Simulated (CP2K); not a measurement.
# InHF2 (SMILES [F][InH][F]): revPBE-D3(BJ)/TZV2P-MOLOPT-PBE-GTH (core potential), part 2 of 2

CP2K 2026.2. The steps go on from the part before.

## (3) The distorted shape at the same level

The input, molecule.xyz:

```xyz
4

F     -1.855103    -1.361613     0.689908
In    -0.117003    -0.579013     0.359808
F      1.179997    -1.697513     1.259408
H      0.365400     1.499400    -0.984800
```

The input, gas.inp:

```
&global
   project gas
   run_type ENERGY
   print_level MEDIUM
&end global
&force_eval
   method QUICKSTEP
   &dft
      basis_set_file_name BASIS_MOLOPT_UZH
      potential_file_name POTENTIAL_UZH
      charge 0
      multiplicity 1
      &qs
         method GPW
         eps_default 1.0E-10
      &end qs
      &mgrid
         cutoff 400
         rel_cutoff 50
         ngrids 4
      &end mgrid
      &poisson
         periodic NONE
         poisson_solver MULTIPOLE
      &end poisson
      &scf
         scf_guess ATOMIC
         eps_scf 1.0E-06
         max_scf 80
         added_mos 3
         &diagonalization
            algorithm STANDARD
         &end diagonalization
         &mixing
            method PULAY_MIXING
            alpha 0.4
            nbuffer 4
         &end mixing
      &end scf
      &xc
         &xc_functional
            &pbe
               parametrization REVPBE
            &end pbe
         &end xc_functional
         &vdw_potential
            potential_type PAIR_POTENTIAL
            &pair_potential
               type DFTD3(BJ)
               parameter_file_name dftd3.dat
               reference_functional revPBE
               r_cutoff 15
            &end pair_potential
         &end vdw_potential
      &end xc
      &print
         &moments
            periodic F
            reference COM
            max_moment 1
         &end moments
         &mo ON
            energies T
            occupation_numbers T
            ndigits 6
            &each
               qs_scf 0
            &end each
            add_last NUMERIC
         &end mo
         &hirshfeld OFF
         &end hirshfeld
      &end print
   &end dft
   &subsys
      &cell
         abc [angstrom] 10 10.2 9.2
         periodic NONE
      &end cell
      &topology
         coord_file_name molecule.xyz
         coord_file_format XYZ
         &center_coordinates
         &end center_coordinates
      &end topology
      &kind F
         basis_set TZV2P-MOLOPT-PBE-GTH-q7
         potential GTH-PBE-q7
      &end kind
      &kind In
         basis_set TZV2P-MOLOPT-PBE-GTH-q13
         potential GTH-PBE-q13
      &end kind
      &kind H
         basis_set TZV2P-MOLOPT-PBE-GTH-q1
         potential GTH-PBE-q1
      &end kind
   &end subsys
&end force_eval
```

On the command line:

```sh
$ OMP_NUM_THREADS=1 cp2k.psmp -i gas.inp -o gas.out
```

Output:

```text
CP2K| version string:                                       CP2K version 2026.2
 CP2K| Input file name                                                   gas.inp

 GLOBAL| Basis set file name                                    BASIS_MOLOPT_UZH
 GLOBAL| Potential file name                                       POTENTIAL_UZH
 GLOBAL| Coordinate file name                                       molecule.xyz
 GLOBAL| Method name                                                        CP2K
 GLOBAL| Project name                                                        gas
 GLOBAL| Run type                                                         ENERGY
 GLOBAL| FFT library                                                       FFTW3
 GLOBAL| Diagonalization library                                       ScaLAPACK
 GLOBAL| Global print level                                               MEDIUM
 GLOBAL| Total number of message passing processes                             1
 GLOBAL| Number of threads for this process                                    1
 GLOBAL| CPU model name                                                  UNKNOWN

 CELL| Volume [angstrom^3]:                                           938.400000
 CELL| Vector a [angstrom]:      10.000     0.000     0.000   |a| =    10.000000
 CELL| Vector b [angstrom]:       0.000    10.200     0.000   |b| =    10.200000
 CELL| Vector c [angstrom]:       0.000     0.000     9.200   |c| =     9.200000
 CELL| Angle (b,c), alpha [degree]:                                    90.000000
 CELL| Angle (a,c), beta  [degree]:                                    90.000000
 CELL| Angle (a,b), gamma [degree]:                                    90.000000
 CELL| Numerically orthorhombic:                                             YES
 CELL| Periodicity                                                          NONE

 GENERATE|  Preliminary Number of Bonds generated:                             0
 GENERATE|  Achieved consistency in connectivity generation.

 PW_GRID| Information for grid number                                          1
 PW_GRID| Cutoff [a.u.]                                                     30.6
 PW_GRID| spherical cutoff:                                                   NO
 PW_GRID|   Bounds   1              0      49                Points:          50
 PW_GRID|   Bounds   2              0      49                Points:          50
 PW_GRID|   Bounds   3              0      49                Points:          50
 PW_GRID| Volume element (a.u.^3)  0.5066E-01     Volume (a.u.^3)      6332.6372
 PW_GRID| Grid span                                                    HALFSPACE

 DFT| Spin restricted Kohn-Sham (RKS) calculation                            RKS
 DFT| Multiplicity                                                             1
 DFT| Number of spin states                                                    1
 DFT| Charge                                                                   0
 DFT| Self-interaction correction (SIC)                                       NO
 DFT| Cutoffs: density                                              1.000000E-10
 DFT|          gradient                                             1.000000E-10
 DFT|          tau                                                  1.000000E-10
 DFT|          cutoff_smoothing_range                               0.000000E+00
 DFT| XC density smoothing                                                  NONE
 DFT| XC derivatives                                                          PW

 FUNCTIONAL| PBE:

 vdW POTENTIAL|                                                   Pair Potential
 vdW POTENTIAL|          DFT-D3 (Version 3.1)
 vdW POTENTIAL|          Potential Form: S. Grimme et al, JCP 132: 154104 (2010)
 vdW POTENTIAL|          BJ Damping: S. Grimme et al, JCC 32: 1456 (2011)
 vdW POTENTIAL|          Cutoff Radius [Bohr]:                             28.35
 vdW POTENTIAL|          s6 Scaling Factor:                               1.0000
 vdW POTENTIAL|          a1 Damping Factor:                               0.5238
 vdW POTENTIAL|          s8 Scaling Factor:                               2.3550
 vdW POTENTIAL|          a2 Damping Factor:                               3.5016
 vdW POTENTIAL|          Cutoff for CN calculation:                   0.1000E-05

 QS| Method:                                                                 GPW
 QS| Density plane wave grid type                        NON-SPHERICAL FULLSPACE
 QS| Number of grid levels:                                                    4
 QS| Density cutoff [a.u.]:                                                200.0
 QS| Multi grid cutoff [a.u.]: 1) grid level                               200.0
 QS|                           2) grid level                                66.7
 QS|                           3) grid level                                22.2
 QS|                           4) grid level                                 7.4
 QS| Grid level progression factor:                                          3.0
 QS| Relative density cutoff [a.u.]:                                        25.0
 QS| Interaction thresholds: eps_pgf_orb:                                1.0E-05
 QS|                         eps_filter_matrix:                          0.0E+00
 QS|                         eps_core_charge:                            1.0E-12
 QS|                         eps_rho_gspace:                             1.0E-10
 QS|                         eps_rho_rspace:                             1.0E-10
 QS|                         eps_gvg_rspace:                             1.0E-05
 QS|                         eps_ppl:                                    1.0E-02
[... 139 lines left out ...]
  Step     Update method      Time    Convergence         Total energy    Change
[... 1 line left out ...]
  Decoupling Energy:                                               0.0000601424
[... 1 line left out ...]
  Decoupling Energy:                                               0.0001015607
[... 1 line left out ...]
  Decoupling Energy:                                               0.0001492895
[... 1 line left out ...]
  Decoupling Energy:                                               0.0001538194
[... 1 line left out ...]
  Decoupling Energy:                                               0.0001609397
[... 1 line left out ...]
  Decoupling Energy:                                               0.0001708402
[... 1 line left out ...]
  Decoupling Energy:                                               0.0001745247
[... 1 line left out ...]
  Decoupling Energy:                                               0.0001771172
[... 1 line left out ...]
  Decoupling Energy:                                               0.0001808067
[... 1 line left out ...]
  Decoupling Energy:                                               0.0001808196
[... 1 line left out ...]
  Decoupling Energy:                                               0.0001819607
[... 1 line left out ...]
  Decoupling Energy:                                               0.0001821045
[... 1 line left out ...]
  Decoupling Energy:                                               0.0001823512
[... 1 line left out ...]
  Decoupling Energy:                                               0.0001829148
[... 1 line left out ...]
  Decoupling Energy:                                               0.0001835773
[... 1 line left out ...]
  Decoupling Energy:                                               0.0001833317
[... 1 line left out ...]
  Decoupling Energy:                                               0.0001833984
[... 1 line left out ...]
  Decoupling Energy:                                               0.0001834711
[... 1 line left out ...]
  Decoupling Energy:                                               0.0001834655
[... 1 line left out ...]
  Decoupling Energy:                                               0.0001835092
[... 1 line left out ...]
  Decoupling Energy:                                               0.0001835382
[... 1 line left out ...]
  Decoupling Energy:                                               0.0001835342
[... 1 line left out ...]
  Decoupling Energy:                                               0.0001835292
[... 1 line left out ...]
  Decoupling Energy:                                               0.0001835295
[... 1 line left out ...]
  Decoupling Energy:                                               0.0001835302
[... 1 line left out ...]
  Decoupling Energy:                                               0.0001835304
[... 2 lines left out ...]
  *** SCF run converged in    26 steps ***

  Electronic density on regular grids:        -27.9999999588        0.0000000412
  Core density on regular grids:               27.9999999984       -0.0000000016
  Total charge density on r-space grids:        0.0000000396
  Total charge density g-space grids:           0.0000000396

  Overlap energy of the core charge distribution:               0.00000000808044
  Self energy of the core charge distribution:               -220.07512151634245
  Core Hamiltonian energy:                                     64.89665100259320
  Hartree energy:                                              66.87321918916612
  Exchange-correlation energy:                                -17.10424994064180
  Dispersion energy:                                           -0.00389621044443

  Total energy:                                              -105.41339746758895

 MO| EIGENVALUES AND OCCUPATION NUMBERS
 MO|
 MO|  Index      Eigenvalue [a.u.]        Eigenvalue [eV]             Occupation
 MO|      1              -1.034916             -28.161501               2.000000
 MO|      2              -1.034166             -28.141084               2.000000
 MO|      3              -0.744343             -20.254613               2.000000
[... 13 lines of this table left out ...]
 MO|     17              -0.021244              -0.578078               0.000000
 MO| Sum:                                                              28.000000
 MO| E(Fermi):           -0.281987 a.u.         -7.673270 eV
 MO| Band gap:            0.108841 a.u.          2.961727 eV

 !-----------------------------------------------------------------------------!
                     Mulliken Population Analysis

 #  Atom  Element  Kind  Atomic population                           Net charge
       1     F        1          7.491218                             -0.491218
       2     In       2         11.960555                              1.039445
       3     F        1          7.492205                             -0.492205
       4     H        3          1.056022                             -0.056022
 # Total charge                             28.000000                  0.000000

 !-----------------------------------------------------------------------------!

 ELECTRIC/MAGNETIC MOMENTS
  Reference Point [Bohr]              9.76843173      8.31264198      9.38357043
  Charges
    Electronic=    -28.00000000    Core=    28.00000000    Total=     0.00000000
  Dipoles are based on the traditional operator.
  Dipole moment [Debye]
    X=  0.4742629E+00 Y=  0.2037945E+01 Z= -0.1327794E+01  Total=      2.4781412

 ENERGY| Total FORCE_EVAL ( QS ) energy [hartree]           -105.413397467588950

 MEMORY| Estimated peak process memory [MiB]                                1103

 -------------------------------------------------------------------------------
 ----                             MULTIGRID INFO                            ----
 -------------------------------------------------------------------------------
 count for grid        1:          38790          cutoff [a.u.]          200.00
 count for grid        2:          22403          cutoff [a.u.]           66.67
 count for grid        3:          13536          cutoff [a.u.]           22.22
 count for grid        4:           5602          cutoff [a.u.]            7.41
 total gridlevel count  :          80331

 -------------------------------------------------------------------------------
 -                                                                             -
 -                                T I M I N G                                  -
 -                                                                             -
 -------------------------------------------------------------------------------
 SUBROUTINE                       CALLS  ASD         SELF TIME        TOTAL TIME
                                MAXIMUM       AVERAGE  MAXIMUM  AVERAGE  MAXIMUM
 CP2K                                 1  1.0    0.074    0.074   34.500   34.500
 qs_energies                          1  2.0    0.000    0.000   33.904   33.904
 scf_env_do_scf                       1  3.0    0.000    0.000   33.338   33.338
 scf_env_do_scf_inner_loop           26  4.0    0.002    0.002   33.338   33.338
 qs_ks_update_qs_env                 26  5.0    0.000    0.000   26.956   26.956
 rebuild_ks_matrix                   26  6.0    0.000    0.000   26.954   26.954
 qs_ks_build_kohn_sham_matrix        26  7.0    0.003    0.003   26.954   26.954
 qs_vxc_create                       26  8.0    0.000    0.000   21.501   21.501
 xc_vxc_pw_create                    26  9.0    0.234    0.234   21.501   21.501
 fft_wrap_pw1pw2                    473 10.1    0.009    0.009   18.996   18.996
 fft_wrap_pw1pw2_200                314 11.4    0.106    0.106   18.482   18.482
 xc_rho_set_and_dset_create          26 10.0    0.155    0.155   13.343   13.343
 fft3d_s                            474 12.1   11.226   11.226   11.236   11.236
 xc_pw_derive                       156 11.0    0.002    0.002   10.373   10.373
 xc_functional_eval                  26 11.0    0.000    0.000    9.267    9.267
 -------------------------------------------------------------------------------

 -------------------------------------------------------------------------------
```

Wall time 35 s (1 thread of Arm Neoverse V1, shared host); peak memory 1.1 GiB.

## (4) Results

This closing draws on all 2 parts.

At revPBE-D3(BJ)/TZV2P-MOLOPT-PBE-GTH (core potential):

| quantity | value |
| --- | --- |
| first shape: total energy | -105.47188 Eh |
| first shape: dipole moment | 3.35 D |
| first shape: HOMO energy | -8.22 eV |
| first shape: LUMO energy | -2.68 eV |
| first shape: HOMO–LUMO gap | 5.54 eV |
| first shape: dispersion energy | -8.44 kJ/mol |
| distorted shape: total energy | -105.41340 Eh |
| distorted shape: dipole moment | 2.48 D |
| distorted shape: HOMO energy | -7.67 eV |
| distorted shape: LUMO energy | -4.71 eV |
| distorted shape: HOMO–LUMO gap | 2.96 eV |
| distorted shape: dispersion energy | -10.23 kJ/mol |
| energy change with the In2–H4 bond stretched from 1.681 to 2.522 Å | 1.591 eV |

**Reading.** With the In2–H4 bond stretched from 1.681 to 2.522 Å the energy rises by 1.59 eV (37 kcal/mol). The first shape isn't relaxed at this level, so the change isn't measured from a minimum.
